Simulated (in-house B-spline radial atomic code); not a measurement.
# La⁴¹⁺: excited configurations

Aim: the energies of several excited configurations of La⁴¹⁺ above a reference configuration, each from its own self-consistent run.

Program: in-house B-spline radial atomic code version 1. Level of theory: Dirac-Hartree-Fock, average of configuration, Fermi nucleus, basis-set limit. These are calculated values, not measurements, unless marked.

## (1) The atom as given

* element: lanthanum (Z = 57)
* charge: +41
* electrons: 16
* configuration: [Ne] 3s2 3p4
* Hamiltonian: Dirac-Coulomb
* nucleus: Fermi, rms radius 4.855 fm

The outer shells:

[Ne] 3s2 3p4
```
[Ne] core
3s [↑↓]
3p [↑↓][↑ ][↑ ]
```

The boxes draw the filling by Hund's rule, which heavy ions in jj coupling don't follow; these runs average over all states of the configuration.

Settings of the run:

```ini
Z = 57
electrons = 16.0
configuration = [Ne] 3s2 3p4
hamiltonian = dirac
method = hf
spin_polarised = False
nucleus = fermi
rms_radius = 4.855
mass_number = 139
atomic_mass = 138.906362927
speed_of_light = 137.035999084
```

This reference run was done before. Its total energy is -7018.540915 hartree, and its levels are (the highest eight at most):

```tsv
orbital	occupation	energy (eV)	<r> (bohr)
1s1/2	2	-41648.3	0.02506
2s1/2	2	-8724.42	0.1054
2p1/2	2	-8371.00	0.08873
2p3/2	4	-7946.36	0.09453
3s1/2	2	-3366.69	0.2589
3p1/2	1.33333	-3238.14	0.2460
3p3/2	2.66667	-3133.46	0.2549
```

## (2) Configuration [He] 2s2 2p5 3s2 3p4 6f1

Settings: those of step 1 with these lines changed.

```diff
@@ -2,3 +2,3 @@
 electrons = 16.0
-configuration = [Ne] 3s2 3p4
+configuration = [He] 2s2 2p5 3s2 3p4 6f1
 hamiltonian = dirac
```

From the run's result record (rounded, not every field):

```text
{
  "status": "converged",
  "scf [iteration, energy, orbital gradient]": [
    [1, -6707.51407057, 8.48],
    [2, -6746.4851284, 0.32],
    [3, -6746.55309503, 0.152],
    [4, -6746.56854107, 0.0727],
    [5, -6746.57309641, 0.00343],
    [6, -6746.57310537, 2.46e-05],
    [7, -6746.57310537, 2.82e-07]
  ],
  "energy [hartree]": {"total": -6746.57310537, "kinetic": 7310.23358554, "nuclear": -14783.23152, "coulomb": 829.14259346, "exact_exchange": -102.717764424},
  "breit [hartree]": {"gaunt": 6.252348, "retardation": -0.5768135, "frequency_dependence": -0.07017957},
  "qed [hartree]": {"self_energy": 5.324367, "uehling": -0.7768662, "wichmann_kroll": 0.02017949},
  "recoil [hartree]": 0.02048599,
  "total_with_corrections [hartree]": -6736.37958424,
  "orbitals [hartree, bohr; first row names the columns]": [
    ["name", "occ", "eps", "<r>"],
    ["1s1/2", 2.0, -1541.3993, 0.025039],
    ["2s1/2", 2.0, -327.1791, 0.10482],
    ["2p1/2", 1.6667, -315.54844, 0.087789],
    ["2p3/2", 3.3333, -299.72047, 0.093485],
    ["3s1/2", 2.0, -126.94073, 0.25594],
    ["3p1/2", 1.3333, -122.43764, 0.24292],
    ["3p3/2", 2.6667, -118.46543, 0.25162],
    ["6f5/2", 0.42857, -24.992932, 1.116],
    ["6f7/2", 0.57143, -24.952297, 1.1182]
  ],
  "sum_r [bohr^k]": {"-1": 259.361, "1": 3.341649, "2": 1.929328},
  "energy_minus_base [hartree]": 271.96781,
  "energy_minus_base_with_corrections [hartree]": 271.504799
}
```

Wall time 0.45 s (1 thread, shared host).

energy_minus_base is the energy less that of the reference run.

## (3) Run with [He] 2s2 2p5 3s2 3p4 7d1

Settings: those of step 2 with these lines changed.

```diff
@@ -2,3 +2,3 @@
 electrons = 16.0
-configuration = [He] 2s2 2p5 3s2 3p4 6f1
+configuration = [He] 2s2 2p5 3s2 3p4 7d1
 hamiltonian = dirac
```

Main fields:

```text
{
  "status": "converged",
  "scf [iteration, energy, orbital gradient]": [
    [1, -6701.22223536, 8.47],
    [2, -6740.21227632, 0.32],
    [3, -6740.2795251, 0.153],
    [4, -6740.29482092, 0.0729],
    [5, -6740.29933653, 0.00343],
    [6, -6740.29934529, 2.48e-05],
    [7, -6740.29934529, 2.8e-07]
  ],
  "energy [hartree]": {"total": -6740.29934529, "kinetic": 7304.01002865, "nuclear": -14765.9463495, "coulomb": 824.354422867, "exact_exchange": -102.717447297},
  "breit [hartree]": {"gaunt": 6.255128, "retardation": -0.577483, "frequency_dependence": -0.07018964},
  "qed [hartree]": {"self_energy": 5.324433, "uehling": -0.7768654, "wichmann_kroll": 0.02017947},
  "recoil [hartree]": 0.0204431,
  "total_with_corrections [hartree]": -6730.10369989,
  "orbitals [hartree, bohr; first row names the columns]": [
    ["name", "occ", "eps", "<r>"],
    ["1s1/2", 2.0, -1541.7029, 0.025039],
    ["2s1/2", 2.0, -327.50332, 0.10482],
    ["2p1/2", 1.6667, -315.86812, 0.087793],
    ["2p3/2", 3.3333, -300.0417, 0.093489],
    ["3s1/2", 2.0, -127.26223, 0.2559],
    ["3p1/2", 1.3333, -122.75997, 0.24289],
    ["3p3/2", 2.6667, -118.7864, 0.25158],
    ["7d3/2", 0.4, -18.733619, 1.6103],
    ["7d5/2", 0.6, -18.670697, 1.616]
  ],
  "sum_r [bohr^k]": {"-1": 259.0578, "1": 3.837947, "2": 3.440632},
  "energy_minus_base [hartree]": 278.24157,
  "energy_minus_base_with_corrections [hartree]": 277.780683
}
```

It took 0.47 s on 1 thread, shared host.

## (4) Run with [Ne] 3s1 3p4 7d1

Settings: those of step 3 with these lines changed.

```diff
@@ -2,3 +2,3 @@
 electrons = 16.0
-configuration = [He] 2s2 2p5 3s2 3p4 7d1
+configuration = [Ne] 3s1 3p4 7d1
 hamiltonian = dirac
```

Main fields:

```text
{
  "status": "converged",
  "scf [iteration, energy, orbital gradient]": [
    [1, -6874.58141388, 9.13],
    [2, -6913.32784826, 0.481],
    [3, -6913.44621736, 0.226],
    [4, -6913.47232115, 0.106],
    [5, -6913.4796661, 0.00679],
    [6, -6913.47969444, 2.42e-05],
    [7, -6913.47969444, 7.46e-08]
  ],
  "energy [hartree]": {"total": -6913.47969444, "kinetic": 7478.87618282, "nuclear": -15165.0841497, "coulomb": 883.608439702, "exact_exchange": -110.880167312},
  "breit [hartree]": {"gaunt": 6.698365, "retardation": -0.6360219, "frequency_dependence": -0.08232147},
  "qed [hartree]": {"self_energy": 5.25485, "uehling": -0.7655709, "wichmann_kroll": 0.01989523},
  "recoil [hartree]": 0.02031561,
  "total_with_corrections [hartree]": -6902.97018344,
  "orbitals [hartree, bohr; first row names the columns]": [
    ["name", "occ", "eps", "<r>"],
    ["1s1/2", 2.0, -1534.5223, 0.025055],
    ["2s1/2", 2.0, -323.87657, 0.10541],
    ["2p1/2", 2.0, -311.11107, 0.088638],
    ["2p3/2", 4.0, -295.46801, 0.094426],
    ["3s1/2", 1.0, -126.34482, 0.25751],
    ["3p1/2", 1.3333, -121.32119, 0.24466],
    ["3p3/2", 2.6667, -117.41881, 0.25341],
    ["7d3/2", 0.4, -18.673011, 1.6155],
    ["7d5/2", 0.6, -18.611677, 1.6212]
  ],
  "sum_r [bohr^k]": {"-1": 266.0601, "1": 3.694308, "2": 3.402414},
  "energy_minus_base [hartree]": 105.061221,
  "energy_minus_base_with_corrections [hartree]": 104.9142
}
```

Run time: 0.46 s. Hardware: 1 thread, shared host.

## (5) Configuration [He] 2s2 2p5 3s2 3p4 3d1

Settings: those of step 4 with these lines changed.

```diff
@@ -2,3 +2,3 @@
 electrons = 16.0
-configuration = [Ne] 3s1 3p4 7d1
+configuration = [He] 2s2 2p5 3s2 3p4 3d1
 hamiltonian = dirac
```

Main fields:

```text
{
  "status": "converged",
  "scf [iteration, energy, orbital gradient]": [
    [1, -6791.95032702, 8.44],
    [2, -6830.96469648, 0.332],
    [3, -6831.06589884, 0.156],
    [4, -6831.08834522, 0.0738],
    [5, -6831.09474837, 0.00436],
    [6, -6831.0947686, 2.77e-05],
    [7, -6831.0947686, 4.7e-07]
  ],
  "energy [hartree]": {"total": -6831.0947686, "kinetic": 7395.05649898, "nuclear": -15000.1224349, "coulomb": 878.388602918, "exact_exchange": -104.417435608},
  "breit [hartree]": {"gaunt": 6.300009, "retardation": -0.586983, "frequency_dependence": -0.07004127},
  "qed [hartree]": {"self_energy": 5.321082, "uehling": -0.7763784, "wichmann_kroll": 0.02016686},
  "recoil [hartree]": 0.02052242,
  "total_with_corrections [hartree]": -6820.86639123,
  "orbitals [hartree, bohr; first row names the columns]": [
    ["name", "occ", "eps", "<r>"],
    ["1s1/2", 2.0, -1537.5428, 0.025039],
    ["2s1/2", 2.0, -323.57718, 0.10494],
    ["2p1/2", 1.6667, -311.87407, 0.087903],
    ["2p3/2", 3.3333, -296.07633, 0.09362],
    ["3s1/2", 2.0, -124.55633, 0.25746],
    ["3p1/2", 1.3333, -119.98881, 0.24457],
    ["3p3/2", 2.6667, -116.07629, 0.25339],
    ["3d3/2", 0.4, -110.09405, 0.21853],
    ["3d5/2", 0.6, -109.16726, 0.22129]
  ],
  "sum_r [bohr^k]": {"-1": 263.1661, "1": 2.455432, "2": 0.5752289},
  "energy_minus_base [hartree]": 187.446147,
  "energy_minus_base_with_corrections [hartree]": 187.017992
}
```

Run time: 0.37 s. Hardware: 1 thread, shared host.

## (6) Run with [Ne] 3s2 3p3 6f1

Settings: those of step 5 with these lines changed.

```diff
@@ -2,3 +2,3 @@
 electrons = 16.0
-configuration = [He] 2s2 2p5 3s2 3p4 3d1
+configuration = [Ne] 3s2 3p3 6f1
 hamiltonian = dirac
```

Main fields:

```text
{
  "status": "converged",
  "scf [iteration, energy, orbital gradient]": [
    [1, -6887.88090984, 8.98],
    [2, -6926.90579631, 0.49],
    [3, -6927.01619259, 0.23],
    [4, -6927.04068696, 0.108],
    [5, -6927.04763606, 0.00654],
    [6, -6927.04766056, 2.39e-05],
    [7, -6927.04766056, 2.64e-07]
  ],
  "energy [hartree]": {"total": -6927.04766056, "kinetic": 7499.19704556, "nuclear": -15201.3628104, "coulomb": 887.80738529, "exact_exchange": -112.68928103},
  "breit [hartree]": {"gaunt": 6.661788, "retardation": -0.6237785, "frequency_dependence": -0.07889351},
  "qed [hartree]": {"self_energy": 5.326115, "uehling": -0.7758212, "wichmann_kroll": 0.02015615},
  "recoil [hartree]": 0.0206401,
  "total_with_corrections [hartree]": -6916.49745418,
  "orbitals [hartree, bohr; first row names the columns]": [
    ["name", "occ", "eps", "<r>"],
    ["1s1/2", 2.0, -1534.4803, 0.025053],
    ["2s1/2", 2.0, -323.81901, 0.10527],
    ["2p1/2", 2.0, -310.92807, 0.088621],
    ["2p3/2", 4.0, -295.2784, 0.094406],
    ["3s1/2", 2.0, -125.68938, 0.25774],
    ["3p1/2", 1.0, -121.28313, 0.2446],
    ["3p3/2", 2.0, -117.3933, 0.25329],
    ["6f5/2", 0.42857, -24.935089, 1.1189],
    ["6f7/2", 0.57143, -24.89586, 1.1211]
  ],
  "sum_r [bohr^k]": {"-1": 266.6966, "1": 3.202317, "2": 1.882207},
  "energy_minus_base [hartree]": 91.4932548,
  "energy_minus_base_with_corrections [hartree]": 91.3869292
}
```

Run time: 0.41 s. Hardware: 1 thread, shared host.

## (7) Energies above the reference

| net move | configuration | energy above the reference (eV) | with Breit, QED, recoil (eV) | largest <r> (bohr) |
| --- | --- | --- | --- | --- |
| 3p → 6f | [Ne] 3s2 3p3 6f1 | 2489.66 | 2486.77 | 1.12 |
| 3s → 7d | [Ne] 3s1 3p4 7d1 | 2858.86 | 2854.86 | 1.62 |
| 2p → 3d | [He] 2s2 2p5 3s2 3p4 3d1 | 5100.67 | 5089.02 | 0.257 |
| 2p → 6f | [He] 2s2 2p5 3s2 3p4 6f1 | 7400.62 | 7388.02 | 1.12 |
| 2p → 7d | [He] 2s2 2p5 3s2 3p4 7d1 | 7571.34 | 7558.80 | 1.62 |

Quantum defects of the promoted electron, δ = n − ζ/√(−2ε) with ζ = 42 and ε its orbital energy in hartree:

| promotion | δ |
| --- | --- |
| 3p → 6f | 0.050 |
| 3s → 7d | 0.121 |
| 2p → 6f | 0.057 |
| 2p → 7d | 0.132 |

**Reading.** The lowest of them is 3p → 6f at 2489.66 eV and the highest 2p → 7d at 7571.34 eV. Koopmans' estimate of the ionisation threshold is 3133.46 eV; 3 configurations exceed it by over 2 % and could autoionise. Two partly filled shells share a symmetry and can mix in the average, which may lower the energy, for: 2p → 3d; 2p → 6f; 2p → 7d. These are averages over configurations, without correlation, not spectroscopic levels.
